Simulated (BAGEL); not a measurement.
**GaH2O (SMILES [O][GaH2]): ROHF/def2-TZVP (density fitting with qzvpp-jkfit)**

What is the vertical doublet–quartet gap of GaH2O at ROHF/def2-TZVP (density fitting with qzvpp-jkfit)? 

The calculation is run with BAGEL 1.2.2.

11 further runs of the same task are left out: 6 that didn't finish, 5 set aside as unsound or not needed.

## 1. The system as given

The species is GaH2O (4 atoms), meant as a doublet with charge 0. SMILES: `[O][GaH2]`. The shape is that of a PBE0-D4/def2-TZVP optimisation.

Bond lengths: O1–Ga2 1.794 Å, Ga2–H3 1.556 Å, Ga2–H4 1.556 Å. Angles: O1–Ga2–H3 114.9°, O1–Ga2–H4 114.9°, H3–Ga2–H4 130.2°.

## 2. The energy at ROHF/def2-TZVP (density fitting with qzvpp-jkfit)

job.json

```json
{ "bagel" : [

{
  "title" : "molecule",
  "basis" : "def2-tzvp.json",
  "df_basis" : "qzvpp-jkfit",
  "angstrom" : true,
  "geometry" : [
    { "atom" : "O", "xyz" : [   -0.885700,   -0.494600,    1.322100 ] },
    { "atom" : "Ga", "xyz" : [    0.078800,    0.019500,   -0.100900 ] },
    { "atom" : "H", "xyz" : [   -0.675200,   -0.040800,   -1.460300 ] },
    { "atom" : "H", "xyz" : [    1.537600,    0.455600,    0.218700 ] }
  ]
},
{
  "title" : "rohf",
  "nopen" : 1
},
{
  "title" : "print",
  "file" : "orbitals.molden",
  "orbitals" : true
}

]}
```

The basis set def2-TZVP is read from a file made from the Basis Set Exchange's data (not shown).

On the command line:

```console
$ BAGEL_NUM_THREADS=1 BAGEL job.json > job.out
```

The program printed:

```text
* using 1 threads per process

  ===============================================================
  ===============================================================

  *** Geometry ***

  { "atom" : "O", "xyz" : [     -1.673730,     -0.934659,      2.498407 ] },
  { "atom" : "Ga", "xyz" : [      0.148910,      0.036850,     -0.190673 ] },
  { "atom" : "H", "xyz" : [     -1.275943,     -0.077101,     -2.759567 ] },
  { "atom" : "H", "xyz" : [      2.905643,      0.860959,      0.413283 ] },

  Number of auxiliary basis functions:      379

  Since a DF basis is specified, we compute 2- and 3-index integrals:
    o Being stored without compression. Storage requirement is 0.025 GB

  Number of basis functions:       91
  Number of electrons      :       41

    * METHOD: MOLECULE                             0.16

  *** Open-shell HF ***

  === Nuclear Repulsion ===
    97.4124220570

      * DIIS with orbital gradients will be used.

  === ROHF iteration (def2-tzvp.json) ===
      0      -1998.57218439          0.07166260           0.09
      1      -1995.41306724          0.16925450           0.09
      2      -1994.29217322          0.19012403           0.09
      3      -1998.89112327          0.04525489           0.09
      4      -1999.09186690          0.01999603           0.09
      5      -1999.18367931          0.01013539           0.09
      6      -1999.22979910          0.00944055           0.09
      7      -1999.25874842          0.00424943           0.09
      8      -1999.26357505          0.00223729           0.09
      9      -1999.26497583          0.00027094           0.09
     10      -1999.26490958          0.00009431           0.09
     11      -1999.26492067          0.00001623           0.09
     12      -1999.26492651          0.00000824           0.09
     13      -1999.26492619          0.00000505           0.09
     14      -1999.26492604          0.00000101           0.09
     15      -1999.26492603          0.00000024           0.09
     16      -1999.26492603          0.00000004           0.09
     17      -1999.26492603          0.00000002           0.09
     18      -1999.26492603          0.00000001           0.09
    * SCF iteration converged.

    * S^2 (ROHF) is 0.7500

    * Permanent dipole moment:
           (   -0.450451,    -0.240030,     0.664614) a.u.

    * METHOD: ROHF                                 1.91

    * METHOD: PRINT                                0.02

  ===============================================================
```

Run time: 2.2 s. Hardware: 1 thread of Arm Neoverse V1, shared host; peak memory 0.1 GiB.

## 3. The quartet, same level

input.json

```json
{ "bagel" : [

{
  "title" : "molecule",
  "basis" : "def2-tzvp.json",
  "df_basis" : "qzvpp-jkfit",
  "angstrom" : true,
  "geometry" : [
    { "atom" : "O", "xyz" : [      -0.885700,      -0.494600,       1.322100 ] },
    { "atom" : "Ga", "xyz" : [       0.078800,       0.019500,      -0.100900 ] },
    { "atom" : "H", "xyz" : [      -0.675200,      -0.040800,      -1.460300 ] },
    { "atom" : "H", "xyz" : [       1.537600,       0.455600,       0.218700 ] }
  ]
},

{ "title" : "rohf", "nopen" : 3 },

{ "title" : "print", "file" : "orbitals.molden", "orbitals" : true }

]}
```

The basis set def2-TZVP is read from a file made from the Basis Set Exchange's data (not shown).

On the command line:

```console
$ BAGEL_NUM_THREADS=1 BAGEL input.json > input.out
```

The program printed:

```text
* using 1 threads per process

  ===============================================================
  ===============================================================

  *** Geometry ***

  { "atom" : "O", "xyz" : [     -1.673730,     -0.934659,      2.498407 ] },
  { "atom" : "Ga", "xyz" : [      0.148910,      0.036850,     -0.190673 ] },
  { "atom" : "H", "xyz" : [     -1.275943,     -0.077101,     -2.759567 ] },
  { "atom" : "H", "xyz" : [      2.905643,      0.860959,      0.413283 ] },

  Number of auxiliary basis functions:      379

  Since a DF basis is specified, we compute 2- and 3-index integrals:
    o Being stored without compression. Storage requirement is 0.025 GB

  Number of basis functions:       91
  Number of electrons      :       41

    * METHOD: MOLECULE                             0.16

  *** Open-shell HF ***

  === Nuclear Repulsion ===
    97.4124220570

      * DIIS with orbital gradients will be used.

  === ROHF iteration (def2-tzvp.json) ===
      0      -1998.59834351          0.05579913           0.09
      1      -1998.24804778          0.07934452           0.09
      2      -1997.66148596          0.10562654           0.09
      3      -1998.98432372          0.00920177           0.09
      4      -1999.00296704          0.00776676           0.09
      5      -1999.02191823          0.00657492           0.09
      6      -1999.04544719          0.00252327           0.09
      7      -1999.05079914          0.00107281           0.09
      8      -1999.05136285          0.00025600           0.09
      9      -1999.05147304          0.00022642           0.09
     10      -1999.05160016          0.00007878           0.09
     11      -1999.05153251          0.00002073           0.09
     12      -1999.05154132          0.00001108           0.09
     13      -1999.05154177          0.00000397           0.09
     14      -1999.05154560          0.00000235           0.09
     15      -1999.05154543          0.00000048           0.09
     16      -1999.05154516          0.00000024           0.09
     17      -1999.05154513          0.00000015           0.09
     18      -1999.05154518          0.00000014           0.09
     19      -1999.05154517          0.00000014           0.09
     20      -1999.05154517          0.00000013           0.09
     21      -1999.05154517          0.00000011           0.09
     22      -1999.05154517          0.00000009           0.09
     23      -1999.05154517          0.00000006           0.09
     24      -1999.05154517          0.00000003           0.09
     25      -1999.05154517          0.00000002           0.09
     26      -1999.05154517          0.00000001           0.09
     27      -1999.05154517          0.00000001           0.09
    * SCF iteration converged.

    * S^2 (ROHF) is 3.7500

    * Permanent dipole moment:
           (    0.650603,     0.346396,    -0.959730) a.u.

    * METHOD: ROHF                                 2.75

    * METHOD: PRINT                                0.02

  ===============================================================
```

It took 3.3 s on 1 thread of Arm Neoverse V1, shared host; peak memory 0.1 GiB.

## 4. Outcome

At ROHF/def2-TZVP (density fitting with qzvpp-jkfit):

```
                                        quantity           value
                           doublet: total energy  -1999.26493 Eh
                          doublet: dipole moment          2.13 D
                                   doublet: ⟨S²⟩           0.750
                           quartet: total energy  -1999.05155 Eh
                          quartet: dipole moment          3.08 D
                                   quartet: ⟨S²⟩           3.750
vertical energy of the quartet above the doublet        5.806 eV
```

What this shows: At this shape the quartet lies 5.81 eV (134 kcal/mol) above the doublet.
